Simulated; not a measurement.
# Ca2TaO2: from a guess to a relaxed structure, part 2 of 2

Where does this trial cell of Ca2TaO2 go when cell and atoms are let free?

DFT PBE, scalar-relativistic, plane waves, PAW. Earlier steps stand in the parts before.

## 5. Full relaxation

The end of the coarse run is made exact in the group found at a tolerance of 0.06 Å and reduced to its primitive cell. The moments had died out, so spin is switched off.

Input file input.yaml:

```yaml
crystal:
  lattice:
    - [4.4658699728, 0.0, 0.0]
    - [-2.2329349864, 3.8675568464, 0.0]
    - [0.0, 0.0, 4.3533048872]
  atoms:
    - { symbol: Ca, position: [0.6666666667, 0.3333333333, 0.5] }
    - { symbol: Ca, position: [0.3333333333, 0.6666666667, 0.5] }
    - { symbol: Ta, position: [0.0, 0.0, 0.0] }
    - { symbol: O, position: [0.3333333333, 0.6666666667, 0.0] }
    - { symbol: O, position: [0.6666666667, 0.3333333333, 0.0] }
basis:
  ecutwfc: 420
kpoints:
  mp_grid: { grid: [12, 12, 10] }
hamiltonian:
  xc: pbe
scf:
  occupations: { method: gaussian, width: 0.1 }
output:
  forces: true
  stress: true
  eigenvalues: true
relax:
  adjacent_minimum: "off"
  f_tol: 0.01
  max_steps: 80
  cell: { stress_tol: 0.05 }
```

On the command line:

```bash
> dft run input.yaml --threads 1 --pin off --max-ram 2560MiB --backend cpu --events-out ev --progress --plain --runs-dir out
```

Log, shortened:

```text
Warning: RAYON_NUM_THREADS=1 ignored (pool sized by the plan → 1); use --threads N
[...]
Pseudopotentials: kind: paw
Pseudopotential: Ca, paw, valence charge 10, recommended cutoff 420 eV (normal), Ca.paw
Pseudopotential: Ta, paw, valence charge 13, recommended cutoff 420 eV (normal), Ta.paw
Pseudopotential: O, paw, valence charge 6, recommended cutoff 420 eV (normal), O.paw
Functional definition: PBE
[...]
Crystal: 5 atoms, lattice volume = 75.190 Å³
Basis set: ecut = 420 eV, 1497 PW (Γ), exchange–correlation on 60×60×60 points (8 copies of the dense FFT grid, shifted against one another)
Bands: 28, of which v1, the nominal top of the filled ones, is band 23 counted from 1 (22 counted from 0)
Symmetry: 24 space group operations
Space group: P6/mmm (ITA 191), of the structure as read, at distance tolerance 4.2e-5 Å
k-points: 114 of 1440
[...]
        0.000000       0.016495      -0.000000
        0.000000      -0.000000       0.004724
  P = ⅓ Tr σ = 0.0126 GPa (0.126 kbar)
--- Band table (eV; the first three rows and the last of 114) ---
[...]
--- Relaxed structure (3 steps of the walk, 3 accepted, 1 SCFs on fresh bases) ---
  F+E_penalty+E_count = -14698.47627328 eV   max|allowed force component| = 2.581e-16 eV/Å   (the final SCF, on the basis selected at the relaxed cell)
  cell:  # Å, volume = 75.4050 Å³
    - [4.474953768444051, -1.6302314179249952e-33, 4.075578544812488e-34]
    - [-2.2374768842220254, 3.8754236442334546, 5.88499618327121e-20]
    - [3.972851002259283e-34, 6.62412568531286e-20, 4.348029943559444]
  atoms:
    - { symbol: Ca, position: [0.6666666666666666, 0.3333333333333333, 0.5] }
    - { symbol: Ca, position: [0.3333333333333333, 0.6666666666666666, 0.5] }
    - { symbol: Ta, position: [9.123076014255479e-35, 9.959413763597244e-36, 0.0] }
    - { symbol: O, position: [0.3333333333333333, 0.6666666666666666, -3.1296361596292583e-34] }
    - { symbol: O, position: [0.6666666666666666, 0.3333333333333333, 3.137159323474521e-34] }
```

It took 2 min on 1 thread of Intel Xeon at 2.50GHz (Skylake/Cascade Lake), shared host; peak memory 0.5 GiB.

The steps of the relaxation:

| step | E - E(step 1) (eV/cell) | largest force component (eV/Å) | pressure (GPa) | volume (Å³) |
| --- | --- | --- | --- | --- |
| 1 | 0.0000 | 0.0000 | 0.06 | 75.19 |
| 2 | 0.0000 | 0.0000 | 0.02 | 75.32 |
| 3 | 0.0001 | 0.0000 | 0.00 | 75.41 |
| 4 | -0.0003 | 0.0000 | 0.01 | 75.41 |

Step 1 is the start. Step 4 repeats the geometry before it on a plane-wave basis chosen anew for that cell, so its energy need not be comparable with the rows above.

|  | before | after | change |
| --- | --- | --- | --- |
| a (Å) | 4.466 | 4.475 | +0.2 % |
| b (Å) | 4.466 | 4.475 | +0.2 % |
| c (Å) | 4.353 | 4.348 | -0.1 % |
| volume (Å³/atom) | 15.04 | 15.08 | +0.3 % |
| shortest distance (Å) | 2.177 | 2.174 | -0.1 % |
| space group (0.01 Å) | P6/mmm | P6/mmm | same |

The run keeps the 24 symmetry operations of the start, so it could not have lowered the symmetry.

## 6. What came out

The summary covers parts 1 to 2. Changes of volume or cell count from the first structure of part 1.

| quantity | value |
| --- | --- |
| symmetry at the end (tolerance 0.05 Å) | space group P6/mmm (No. 191) |
| conventional cell | a = 4.475 Å, b = 4.475 Å, c = 4.348 Å, α = 90.00°, β = 90.00°, γ = 120.00° |
| volume | 15.08 Å³/atom |
| energy over the elements (uncorrected; H, N, O, F and Cl as molecules) | -0.51 eV/atom |
| gap on the mesh | none (metal) |

In words: The space group P6/mmm (No. 191) is kept, and the volume per atom shrinks by 23.8 % from the first guess. It lies below the elements, which doesn't yet make it stable: competing phases were not computed in this session. No finished test with a distortion of lower symmetry is shown, so the end may be a saddle point. Spin-orbit coupling is left out for Ta. Some metallic runs here have no spin polarisation while others do; where cell and settings agree, the difference is what magnetism gains. Other magnetic orders were not searched.
